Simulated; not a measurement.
I need energies of removing a hydrogen of C2H8OSn, SMILES CO[CH2][SnH3]. Use the program through its Python package. Use (for the species named): PBE0, def2-SVP basis, multiplicity 1, D4 dispersion.

```csv
atom,x (Å),y (Å),z (Å)
C,-0.7731,1.5691,0.1262
O,-0.7915,0.4888,0.9667
C,0.4289,-0.1569,0.8476
Sn,0.4943,-1.6015,-0.7274
H,-0.6048,1.3275,-0.9584
H,-1.8410,2.0664,0.1434
H,-0.0832,2.3978,0.4648
H,0.6856,-0.6940,1.7987
H,1.3211,0.5598,0.7649
H,-0.9082,-2.7168,-0.4349
H,0.2012,-0.8030,-2.2411
H,1.9477,-2.4925,-0.7166
```

The script, `c2h8osn_bde.py`:
```python
# -*- coding: utf-8 -*-
"""X-H bond energies of C2H8OSn without relaxation."""

import dft as az


def single_point(molecule, charge=0, unpaired=0):
    calc = (
        molecule.calculation()
        .basis(gaussian="def2-SVP")
        .functional("pbe0", dispersion="d4")
    )
    if charge:
        calc = calc.charge(charge)
    if unpaired:
        calc = calc.spin("collinear", total=unpaired)
    return calc.run(threads=1).report["free_energy_ev"]

def without(molecule, index):
    rest = az.Crystal.molecule()
    for i, site in enumerate(molecule.cartesian_sites):
        if i != index:
            rest = rest.atom(site.symbol, site.position_ang)
    return rest

geometry = (
    az.Crystal.molecule()
    .atom("C", (-0.7731, 1.5691, 0.1262))
    .atom("O", (-0.7915, 0.4888, 0.9667))
    .atom("C", (0.4289, -0.1569, 0.8476))
    .atom("Sn", (0.4943, -1.6015, -0.7274))
    .atom("H", (-0.6048, 1.3275, -0.9584))
    .atom("H", (-1.841, 2.0664, 0.1434))
    .atom("H", (-0.0832, 2.3978, 0.4648))
    .atom("H", (0.6856, -0.694, 1.7987))
    .atom("H", (1.3211, 0.5598, 0.7649))
    .atom("H", (-0.9082, -2.7168, -0.4349))
    .atom("H", (0.2012, -0.803, -2.2411))
    .atom("H", (1.9477, -2.4925, -0.7166))
)

whole = single_point(geometry, 0)
hydrogen = single_point(az.Crystal.molecule().atom("H", (0, 0, 0)), 0, 1)
print(f"E(molecule) = {whole:.5f} eV, E(H) = {hydrogen:.5f} eV")
for index in [6, 8, 11]:
    radical = single_point(without(geometry, index), 0, 1)
    print(f"H{index}: homolysis {(radical + hydrogen - whole):.3f} eV")
```

Running `python c2h8osn_bde.py` prints:
```text
E(molecule) = -10073.18977 eV, E(H) = -13.61361 eV
H6: homolysis 4.540 eV
H8: homolysis 4.378 eV
H11: homolysis 3.255 eV
```

Notes:
- Total energies depend on the basis set; only differences at equal settings carry meaning.
- The geometry is a force-field or estimated start, not a minimum of this method, and the basis set is short of its limit. All parts are taken at fixed geometry, without zero-point energy.
- def2 sets replace the cores of elements past krypton by effective core potentials.
- The spin-orbit lowering of heavy atoms is left out.
- Finished in 22 s on 1 thread of Intel(R) Xeon(R) Platinum 8375C CPU @ 2.90GHz (Ice Lake), with other jobs on the host, peak memory 0.37 GiB.
